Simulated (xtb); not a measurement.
# doublet BH2O2F+: GFN2-xTB (fixed atoms (3))

Wanted: a structure relaxation of doublet BH2O2F+. 

The calculation is run with xtb 6.7.1.

## (1) Starting point

BH2O2F+ has 6 atoms, charge +1, and is taken as a doublet. As SMILES of the parent species, `OB(O)F`. All atoms were displaced at random from a relaxed shape. That shape belongs to the parent species and isn't relaxed for this state. The run starts from this shape.

Bond lengths: O1–B2 1.323 Å, B2–O3 1.289 Å, B2–F4 1.426 Å, O1–H5 0.983 Å, O3–H6 0.927 Å. Angles: O1–B2–O3 120.9°, O1–B2–F4 125.5°, O3–B2–F4 113.2°, B2–O1–H5 109.7°, B2–O3–H6 116.4°.

## (2) A structure relaxation at GFN2-xTB (fixed atoms (3))

Contents of input.inp:

```
$fix
   atoms: 3
$end
```

Contents of in.coord:

```
$coord angs
    -0.4038160     1.0331750    -0.1910860  O
    -0.0530160    -0.2348040    -0.0521950  B
     0.9414690    -0.5685890     0.6973500  O
    -0.5886190    -1.3279190    -0.7957310  F
    -1.1557100     1.1027760    -0.8210280  H
     1.3198230     0.1086250     1.2046750  H
$end
```

Run with:

```bash
$ xtb in.coord -o tight --gfn 2 --json -v -I input.inp --chrg 1 -u 1 > out.txt
```

Output:

```text
* xtb version 6.7.1
[...]
          :  # basis functions                  18          :
[...]
          :  # electrons                        23          :
[...]
          :  Hamiltonian                  GFN2-xTB          :
[...]
          :  net charge                          1          :
          :  unpaired electrons                  1          :
[...]
   *** convergence criteria satisfied after 18 iterations ***
[...]
   *** GEOMETRY OPTIMIZATION CONVERGED AFTER 72 ITERATIONS ***
[...]
   *** convergence criteria satisfied after 3 iterations ***
[...]
         ::                     SUMMARY                     ::
         :::::::::::::::::::::::::::::::::::::::::::::::::::::
         :: total energy             -14.630347405942 Eh    ::
         :: gradient norm              0.001138654040 Eh/a0 ::
         :: HOMO-LUMO gap              8.913207352036 eV    ::
         ::.................................................::
         :: HOMO orbital eigv.       -20.754815560022 eV    ::
         :: LUMO orbital eigv.       -11.841608207987 eV    ::
         ::.................................................::
         :: SCC energy               -14.710697539447 Eh    ::
         :: -> isotropic ES            0.174882350092 Eh    ::
         :: -> anisotropic ES         -0.004442603930 Eh    ::
         :: -> anisotropic XC         -0.002883189860 Eh    ::
         :: -> dispersion             -0.001352330085 Eh    ::
         :: repulsion energy           0.080350133506 Eh    ::
         :: add. restraining           0.000000000000 Eh    ::
         :: total charge               1.000000000000 e     ::
[...]
        12        1.0108           -0.7627254             -20.7548 (HOMO)
        13                         -0.4351711             -11.8416 (LUMO)
[...]
     #   Z          covCN         q      C6AA      α(0)
     1   8 O        1.592    -0.223    17.743     5.685
     2   5 B        2.298     0.588    21.449     9.107
     3   8 O        1.593    -0.215    17.616     5.664
     4   9 F        0.722    -0.037     9.690     3.676
     5   1 H        0.804     0.438     0.421     1.019
     6   1 H        0.805     0.449     0.404     0.998
[...]
molecular dipole:
                 x           y           z       tot (Debye)
 q only:        0.086       0.462       0.294
   full:       -0.008       0.515       0.320       1.542
molecular quadrupole (traceless):
[...]
          | TOTAL ENERGY              -14.630347405942 Eh   |
          | GRADIENT NORM               0.000703103157 Eh/α |
          | HOMO-LUMO GAP               8.913207352036 eV   |
           -------------------------------------------------
[...]
```

Standard error:

```text
normal termination of xtb
```

It took 0.12 s on 1 thread of Intel Xeon 6975P-C (Granite Rapids), shared host.

Steps, from the record of the run:

| step | energy from the first frame kept (eV) |
| --- | --- |
| 0 | 0.0000 |
| 3 | -0.3780 |
| 6 | -0.3884 |
| 9 | -0.3904 |
| 12 | -0.3960 |
| 15 | -0.4012 |
| 18 | -0.4013 |
| 21 | -0.4044 |
| 24 | -0.4063 |
| 27 | -0.4081 |
| 30 | -0.3687 |
| 33 | -0.4044 |
| 36 | -0.4029 |
| 39 | -0.3342 |
| 42 | -0.4092 |
| 45 | -0.4093 |
| 48 | -0.4097 |
| 51 | -0.4100 |
| 54 | -0.4100 |
| 57 | -0.4097 |
| 60 | -0.4092 |
| 63 | -0.3888 |
| 66 | -0.4066 |
| 69 | -0.4095 |
| 71 | -0.4098 |

After the run. Bond lengths: O1–B2 1.344 Å, B2–O3 1.291 Å, B2–F4 1.357 Å, O1–H5 0.975 Å, O3–H6 0.967 Å. Angles: O1–B2–O3 129.4°, O1–B2–F4 108.1°, O3–B2–F4 122.2°, B2–O1–H5 125.3°, B2–O3–H6 140.3°.

## (3) Outcome

Level: GFN2-xTB (fixed atoms (3)).

| quantity | value |
| --- | --- |
| total energy at the end | -14.63035 Eh |
| HOMO energy (partly filled) | -20.75 eV |
| LUMO energy | -11.84 eV |
| dispersion energy | -3.55 kJ/mol |
| mean polarisability (D4 model) | 26.1 bohr³ |

**Reading.** At the final geometry: Bond lengths: O1–B2 1.344 Å, B2–O3 1.291 Å, B2–F4 1.357 Å, O1–H5 0.975 Å, O3–H6 0.967 Å. Angles: O1–B2–O3 129.4°, O1–B2–F4 108.1°, O3–B2–F4 122.2°, B2–O1–H5 125.3°, B2–O3–H6 140.3°. The optimisation took 72 steps and changed the energy by -0.410 eV.
